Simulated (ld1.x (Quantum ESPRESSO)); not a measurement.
# A TM potential for carbon, from input to tests

Task: generate the file, and judge it by its errors in other configurations, its logarithmic derivatives, its ghosts and its cutoff.

Method: ld1.x (Quantum ESPRESSO) 7.5, LDA (PZ), scalar-relativistic.

3 further runs of the same task are left out: 3 set aside as unsound or not needed.

## (1) Starting point

Typed settings, in words:

```
element                 : carbon (C, Z = 6)
type                    : norm-conserving Troullier–Martins (Kleinman–Bylander form)
frozen core             : [He]
valence charge          : 4
reference configuration : 2s2 2p2
partial waves           : 2s (bound): rc 0.80 bohr; 2p (bound): rc 1.35 bohr; 3d channel at -0.1 Ry: rc 1.08 bohr
local potential         : all-electron potential smoothed inside 0.60 bohr (lloc = -1)
core correction         : Bessel-smoothed model core inside 0.85 bohr
```

## (2) Generation

File C.in:

```
 &input
   title='C', zed=6., rel=1, dft='PZ', iswitch=3,
   config='[He] 2s2 2p2 3d-2',
   nld=3, rlderiv=1.50, eminld=-3.0, emaxld=5.0, deld=0.02
 /
 &inputp
   pseudotype=2, tm=.true., lloc=-1, rcloc=0.60,
   nlcc=.true., new_core_ps=.true., rcore=0.85,
   file_pseudopw='C.UPF', file_wfcaegen='ae.wfc', file_wfcncgen='nc.wfc', file_beta='beta', file_chi='chi'
 /
3
2S  1  0   2.00   0.00  0.80  0.80  0.0
2P  2  1   2.00   0.00  1.35  1.35  0.0
3D  3  2  -2.00  -0.10  1.08  1.08  0.0
 &test
   configts(1)='2s2 2p2'
 /
```

Run with:

```bash
$ ld1.x < C.in > C.out
```

What the program wrote to C.out (without the banner and most projector matrices):

```text
     Program LD1 v.7.5
     --------------------------- All-electron run ----------------------------

     C
     scalar relativistic calculation

     atomic number is  6.00
     dft =PZ   lsd =0 sic =0 latt =0  beta=0.20 tr2=1.0E-14
     Exchange-correlation= PZ
                           (   1   1   0   0   0   0   0)
     mesh =1073 r(mesh) = 100.30751 a.u. xmin = -7.00 dx = 0.01250
     1 Ry =  13.60569312 eV, c = 137.03599908

     n l     nl                  e(Ry)          e(Ha)          e(eV)
     1 0     1S 1( 2.00)       -19.9045        -9.9522      -270.8145
     2 0     2S 1( 2.00)        -1.0028        -0.5014       -13.6439
     2 1     2P 1( 2.00)        -0.3984        -0.1992        -5.4201

     final scf error:  4.8E-15 reached in  19 iterations

     Etot =     -74.880852 Ry,     -37.440426 Ha,   -1018.805888 eV

     Ekin =      74.467893 Ry,      37.233946 Ha,    1013.187298 eV
     Encl =    -175.155012 Ry,     -87.577506 Ha,   -2383.105341 eV
     Eh   =      35.264635 Ry,      17.632317 Ha,     479.799801 eV
     Exc  =      -9.458368 Ry,      -4.729184 Ha,    -128.687646 eV

     normalization and overlap integrals

     s(1S/1S) =  1.000000  <r> =   0.2727  <r2> =    0.1008  r(max) =   0.1752
     s(2S/2S) =  1.000000  <r> =   1.5829  <r2> =    3.0397  r(max) =   1.2162
     s(2P/2P) =  1.000000  <r> =   1.7944  <r2> =    4.2270  r(max) =   1.1862

     ------------------------ End of All-electron run ------------------------

     --------------------- Generating NC pseudopotential ---------------------

      Generating local potential from pseudized AE potential:
      Matching radius rcloc =   0.6000

      Local pseudo, rcloc= 0.596 Estimated cut-off energy=    65.61 Ry

      Computing core charge for nlcc:

       r > 0.86 : true rho core
      Core charge pseudized with two Bessel functions
      Integrated core pseudo-charge :   0.32

      Wfc   2S  rcut= 0.805  Using Troullier-Martins method

      Wfc   2P  rcut= 1.361  Using Troullier-Martins method

      Wfc   3D  rcut= 1.087  Using Troullier-Martins method

     ------------------- End of pseudopotential generation -------------------

     [... the all-electron block is printed once more ...]


     Computing logarithmic derivative in   1.49483
     Computing logarithmic derivative in   1.49483
     Computing the partial wave expansion
     R is outside the sphere for l=    0 j= 0.00
     R is outside the sphere for l=    1 j= 0.00
     R is outside the sphere for l=    2 j= 0.00

     ---------------------- Testing the pseudopotential ----------------------

     C
     scalar relativistic calculation

     atomic number is  6.00   valence charge is  4.00
     dft =PZ   lsd =0 sic =0 latt =0  beta=0.20 tr2=1.0E-14
     mesh =1073 r(mesh) = 100.30751 xmin = -7.00 dx = 0.01250

     n l     nl             e AE (Ry)        e PS (Ry)    De AE-PS (Ry)
     1 0     2S   1( 2.00)       -1.00281       -1.00280       -0.00001
     2 1     2P   1( 2.00)       -0.39837       -0.39837        0.00000

     eps = 5.1E-16  iter =  4

     Etot =     -74.880852 Ry,     -37.440426 Ha,   -1018.805888 eV
     Etotps =   -11.074389 Ry,      -5.537195 Ha,    -150.674741 eV

     Ekin =       6.427686 Ry,       3.213843 Ha,      87.453119 eV
     Encl =     -24.589942 Ry,     -12.294971 Ha,    -334.563205 eV
     Ehrt =       8.727164 Ry,       4.363582 Ha,     118.739114 eV
     Ecxc =      -3.216933 Ry,      -1.608467 Ha,     -43.768606 eV
     (Ecc =      -0.325861 Ry,      -0.162931 Ha,      -4.433566 eV)
     Epseu=       1.577636 Ry,       0.788818 Ha,      21.464837 eV

     ---------------------- End of pseudopotential test ----------------------
```

Run time: 0.73 s. Hardware: 1 thread, shared host. This counts the later configuration tests of the new file too.

Partial waves on a coarse radial grid (AE all-electron, PS pseudo):

```csv
r (bohr),2s AE,2s PS
0.068,-0.2791,0.0550
0.135,-0.3520,0.1071
0.202,-0.3126,0.1553
0.270,-0.2117,0.1995
0.338,-0.0825,0.2398
0.405,0.0531,0.2790
0.473,0.1873,0.3234
0.540,0.3098,0.3769
0.608,0.4206,0.4439
0.675,0.5151,0.5195
0.742,0.5948,0.5950
0.810,0.6612,0.6612
0.878,0.7138,0.7138
0.945,0.7534,0.7534
1.013,0.7824,0.7824
1.080,0.8013,0.8013
1.148,0.8120,0.8120
1.215,0.8153,0.8153
1.283,0.8124,0.8124
1.350,0.8044,0.8044
1.418,0.7920,0.7920
1.485,0.7763,0.7763
1.553,0.7576,0.7576
1.620,0.7369,0.7369
1.688,0.7143,0.7143
1.755,0.6907,0.6907
```

## (3) Transferability test

File C.test.in:

```
 &input
   title='C', zed=6., rel=1, dft='PZ', iswitch=2,
   config='[He] 2s2 2p2 3d-2'
 /
 &test
   file_pseudo='C.UPF', nconf=10,
   configts(1)='2s2 2p2',
   configts(2)='2s2 2p1',
   configts(3)='2s2 2p0',
   configts(4)='2s1 2p0',
   configts(5)='2s2 2p1.5',
   configts(6)='2s1 2p3',
   configts(7)='2s1 2p2',
   configts(8)='2s2 2p2.3',
   configts(9)='2s2 2p2', lsdts(9)=1,
   configts(10)='2s2 2p1', lsdts(10)=1
 /
```

Run with:

```bash
$ ld1.x < C.test.in > C.test.out
```

C.test.out, the pseudopotential blocks:

```text
     ---------------------- Testing the pseudopotential ----------------------

     C
     scalar relativistic calculation

     atomic number is  6.00   valence charge is  4.00
     dft =PZ   lsd =0 sic =0 latt =0  beta=0.20 tr2=1.0E-14
     mesh =1073 r(mesh) = 100.30751 xmin = -7.00 dx = 0.01250

     n l     nl             e AE (Ry)        e PS (Ry)    De AE-PS (Ry)
     1 0     2S   1( 2.00)       -1.00281       -1.00280       -0.00001
     2 1     2P   1( 2.00)       -0.39837       -0.39837        0.00000

     eps = 6.0E-16  iter =  4

     Etot =     -74.880852 Ry,     -37.440426 Ha,   -1018.805888 eV
     Etotps =   -11.074389 Ry,      -5.537195 Ha,    -150.674739 eV

     Ekin =       6.427686 Ry,       3.213843 Ha,      87.453122 eV
     Encl =     -24.589942 Ry,     -12.294971 Ha,    -334.563208 eV
     Ehrt =       8.727164 Ry,       4.363582 Ha,     118.739115 eV
     Ecxc =      -3.216933 Ry,      -1.608467 Ha,     -43.768606 eV
     (Ecc =      -0.325861 Ry,      -0.162931 Ha,      -4.433566 eV)
     Epseu=       1.577636 Ry,       0.788818 Ha,      21.464837 eV

     ---------------------- End of pseudopotential test ----------------------

     ---------------------- Testing the pseudopotential ----------------------

     C
     [...]
     n l     nl             e AE (Ry)        e PS (Ry)    De AE-PS (Ry)
     1 0     2S   1( 2.00)       -1.88207       -1.88138       -0.00069
     2 1     2P   1( 1.00)       -1.25846       -1.25660       -0.00186

     eps = 8.0E-15  iter =  6

     Etot =     -74.073263 Ry,     -37.036632 Ha,   -1007.818092 eV
     Etotps =   -10.267382 Ry,      -5.133691 Ha,    -139.694845 eV
     dEtot_ae =       0.807588 Ry
     dEtot_ps =       0.807007 Ry,   Delta E=       0.000581 Ry

     [...]
     ---------------------- End of pseudopotential test ----------------------

     ---------------------- Testing the pseudopotential ----------------------

     C
     [...]
     n l     nl             e AE (Ry)        e PS (Ry)    De AE-PS (Ry)
     1 0     2S   1( 2.00)       -2.95260       -2.94668       -0.00592  !
     2 1     2P   1( 0.00)       -2.34072       -2.32896       -0.01176  !

     eps = 9.9E-17  iter =  8

     Etot =     -72.290231 Ry,     -36.145115 Ha,    -983.558698 eV
     Etotps =    -8.490036 Ry,      -4.245018 Ha,    -115.512819 eV
     dEtot_ae =       2.590621 Ry
     dEtot_ps =       2.584353 Ry,   Delta E=       0.006267 Ry

     [...]
     ---------------------- End of pseudopotential test ----------------------

     ---------------------- Testing the pseudopotential ----------------------

     C
     [...]
     n l     nl             e AE (Ry)        e PS (Ry)    De AE-PS (Ry)
     1 0     2S   1( 1.00)       -4.10639       -4.09476       -0.01164  !
     2 1     2P   1( 0.00)       -3.53383       -3.50915       -0.02468  !

     eps = 3.6E-15  iter =  7

     Etot =     -68.764525 Ry,     -34.382263 Ha,    -935.589027 eV
     Etotps =    -4.973054 Ry,      -2.486527 Ha,     -67.661852 eV
     dEtot_ae =       6.116326 Ry
     dEtot_ps =       6.101335 Ry,   Delta E=       0.014992 Ry

     [...]
     ---------------------- End of pseudopotential test ----------------------

     ---------------------- Testing the pseudopotential ----------------------

     C
     [...]
     n l     nl             e AE (Ry)        e PS (Ry)    De AE-PS (Ry)
     1 0     2S   1( 2.00)       -1.41471       -1.41463       -0.00008
     2 1     2P   1( 1.50)       -0.79726       -0.79682       -0.00044

     eps = 1.5E-15  iter =  6

     Etot =     -74.584754 Ry,     -37.292377 Ha,   -1014.777269 eV
     Etotps =   -10.778365 Ry,      -5.389183 Ha,    -146.647129 eV
     dEtot_ae =       0.296098 Ry
     dEtot_ps =       0.296024 Ry,   Delta E=       0.000074 Ry

     [...]
     ---------------------- End of pseudopotential test ----------------------

     ---------------------- Testing the pseudopotential ----------------------

     C
     [...]
     n l     nl             e AE (Ry)        e PS (Ry)    De AE-PS (Ry)
     1 0     2S   1( 1.00)       -1.03516       -1.03420       -0.00096
     2 1     2P   1( 3.00)       -0.42814       -0.42842        0.00028

     eps = 6.5E-15  iter =  7

     Etot =     -74.275108 Ry,     -37.137554 Ha,   -1010.564331 eV
     Etotps =   -10.469258 Ry,      -5.234629 Ha,    -142.441512 eV
     dEtot_ae =       0.605743 Ry
     dEtot_ps =       0.605131 Ry,   Delta E=       0.000612 Ry

     [...]
     ---------------------- End of pseudopotential test ----------------------

     ---------------------- Testing the pseudopotential ----------------------

     C
     [...]
     n l     nl             e AE (Ry)        e PS (Ry)    De AE-PS (Ry)
     1 0     2S   1( 1.00)       -1.88868       -1.88793       -0.00075
     2 1     2P   1( 2.00)       -1.26365       -1.26358       -0.00007

     eps = 1.0E-15  iter =  7

     Etot =     -73.448949 Ry,     -36.724474 Ha,    -999.323857 eV
     Etotps =    -9.642825 Ry,      -4.821413 Ha,    -131.197319 eV
     dEtot_ae =       1.431903 Ry
     dEtot_ps =       1.431564 Ry,   Delta E=       0.000339 Ry

     [...]
     ---------------------- End of pseudopotential test ----------------------

     ---------------------- Testing the pseudopotential ----------------------

     C
     [...]
     n l     nl             e AE (Ry)        e PS (Ry)    De AE-PS (Ry)
     1 0     2S   1( 2.00)       -0.78826       -0.78820       -0.00007
     2 1     2P   1( 2.30)       -0.19408       -0.19413        0.00004

     eps = 2.3E-15  iter =  6

     Etot =     -74.968981 Ry,     -37.484491 Ha,   -1020.004955 eV
     Etotps =   -11.162531 Ry,      -5.581265 Ha,    -151.873964 eV
     dEtot_ae =      -0.088130 Ry
     dEtot_ps =      -0.088141 Ry,   Delta E=       0.000012 Ry

     [...]
     ---------------------- End of pseudopotential test ----------------------

     ---------------------- Testing the pseudopotential ----------------------

     C
     [...]
     n l     nl             e AE (Ry)        e PS (Ry)    De AE-PS (Ry)
     1 0     2S   1( 1.00)       -1.05977       -1.06142        0.00164
     2 1     2P   1( 2.00)       -0.45144       -0.45281        0.00137
     1 0     2S   2( 1.00)       -0.87817       -0.87306       -0.00511  !
     2 1     2P   2( 0.00)       -0.28484       -0.28041       -0.00442

     eps = 9.4E-15  iter =  9

     Etot =     -74.963786 Ry,     -37.481893 Ha,   -1019.934274 eV
     Etotps =   -11.160360 Ry,      -5.580180 Ha,    -151.844434 eV
     dEtot_ae =      -0.082935 Ry
     dEtot_ps =      -0.085971 Ry,   Delta E=       0.003036 Ry

     [...]
     ---------------------- End of pseudopotential test ----------------------

     ---------------------- Testing the pseudopotential ----------------------

     C
     [...]
     n l     nl             e AE (Ry)        e PS (Ry)    De AE-PS (Ry)
     1 0     2S   1( 1.00)       -1.93037       -1.93161        0.00124
     2 1     2P   1( 1.00)       -1.30698       -1.30702        0.00003
     1 0     2S   2( 1.00)       -1.81323       -1.80928       -0.00395
     2 1     2P   2( 0.00)       -1.18964       -1.18447       -0.00518  !

     eps = 2.3E-16  iter =  9

     Etot =     -74.102420 Ry,     -37.051210 Ha,   -1008.214783 eV
     Etotps =   -10.297838 Ry,      -5.148919 Ha,    -140.109217 eV
     dEtot_ae =       0.778432 Ry
     dEtot_ps =       0.776552 Ry,   Delta E=       0.001880 Ry

     [...]
     ---------------------- End of pseudopotential test ----------------------
```

Excitation and ionisation energies from 2s2 2p2, with the error of the potential. Spin-polarised rows fill open shells by Hund's rule and count from the unpolarised reference.

| valence configuration | charge | ΔE all-electron (eV) | error AE − PS (meV) |
| --- | --- | --- | --- |
| 2s2 2p1 | +1 | 10.988 | +7.9 |
| 2s2 2p0 | +2 | 35.247 | +85 |
| 2s1 2p0 | +3 | 83.217 | +204 |
| 2s2 2p1.5 | +0.5 | 4.029 | +1.0 |
| 2s1 2p3 | 0 | 8.242 | +8.3 |
| 2s1 2p2 | +1 | 19.482 | +4.6 |
| 2s2 2p2.3 | -0.3 | -1.199 | +0.2 |
| 2s2 2p2 (spin-polarised) | 0 | -1.128 | +41 |
| 2s2 2p1 (spin-polarised) | +1 | 10.591 | +26 |

## (4) Logarithmic derivatives

Taken from the files of the generation run. The phase is arctan(r·u′/u) with u = r·R, unwrapped, with energies in Ry. A pole is an energy at which the radial function vanishes at the test radius. The pseudo phase is shifted by a multiple of π to meet the all-electron one at the reference energy. Levels narrower than the energy grid can be missing from the poles. The last column is the largest difference on the grid between −1 and +1 Ry.

```tsv
channel	radius (bohr)	reference (Ry)	poles AE	poles PS	window around the reference with phases within 0.05 rad (Ry)	largest difference near zero (rad)
s	1.50	-1.00	2.66	2.49	below 4.9	0.005
p	1.50	-0.40	2.30	2.33	the whole range	0.001
d	1.50	-0.10	none	none	the whole range	0.000
```

Phases (rad) along the scan:

```csv
E (Ry),s AE,s PS,d AE,d PS
-3.00,0.922,0.919,1.266,1.266
-2.52,0.774,0.772,1.251,1.251
-2.04,0.534,0.531,1.234,1.234
-1.56,0.139,0.138,1.215,1.215
-1.08,-0.378,-0.378,1.192,1.192
-0.60,-0.814,-0.815,1.164,1.164
-0.12,-1.088,-1.090,1.131,1.131
0.36,-1.255,-1.259,1.090,1.090
0.84,-1.364,-1.369,1.039,1.039
1.32,-1.440,-1.446,0.972,0.972
1.80,-1.496,-1.505,0.882,0.882
2.28,-1.541,-1.552,0.756,0.757
2.76,-1.578,-1.593,0.577,0.577
3.24,-1.611,-1.629,0.320,0.320
3.72,-1.640,-1.663,-0.022,-0.021
4.20,-1.667,-1.698,-0.394,-0.393
4.68,-1.693,-1.736,-0.710,-0.710
```

## (5) Cutoff and ghost test in a Bessel basis

This step uses the generator's waves and projectors in a separate script. Basis: spherical Bessel functions vanishing at 20 bohr, q² up to the cutoff; potential fixed at the reference.

All-electron valence levels (Ry): 2s -1.0028, 2p -0.3984. The lowest levels of each channel (Ry) by cutoff; the last column sums, over occupied levels, occupation times the distance from the level at 400 Ry. A positive value at high cutoff is not a bound level.

```csv
cutoff (Ry),s #1,p #1,d #1,f #1,Σ f·Δε (mRy)
8,-0.9097,-0.1693,0.0740,0.1177,644.3
21,-0.9656,-0.3194,0.0740,0.1177,232.2
45,-0.9831,-0.3943,0.0740,0.1177,47.6
90,-0.9968,-0.3982,0.0740,0.1177,12.1
100,-0.9990,-0.3983,0.0740,0.1177,7.7
160,-1.0012,-0.3984,0.0740,0.1177,3.0
230,-1.0025,-0.3984,0.0740,0.1177,0.5
300,-1.0026,-0.3984,0.0740,0.1177,0.2
400,-1.0028,-0.3984,0.0740,0.1177,0.0
```

The sum stays within 10 mRy from 100 Ry and within 1 mRy from 230 Ry. The sum leaves out empty levels, which can need more. Ghost test: no level below the all-electron spectrum of its channel (s, p, d, f tested).

## (6) Results

```
                                                quantity                  value
               cutoffs for 10 and 1 mRy, occupied levels      100 Ry and 230 Ry
                                            bound ghosts             none found
         largest test error (AE − PS), unpolarised tests  +204 meV, for 2s1 2p0
largest phase difference near zero energy, channels read              0.005 rad
```

The worst unpolarised test, 2s1 2p0, is off by 204 meV on 83.2 eV; by total energies transferability rates as fair for so large an energy. That test lies far up in energy; among those under 40 eV, nearer to bonding, the largest error is 85 meV. By its cutoff, 100 Ry for the looser tolerance, it is hard. The slowest occupied level is 2s: taken alone it needs 200 Ry to come within 1 mRy, against 55 Ry for 2p. It is free of bound ghosts as far as tested. Near zero energy the phases of the channels with partial waves agree within 0.005 rad.
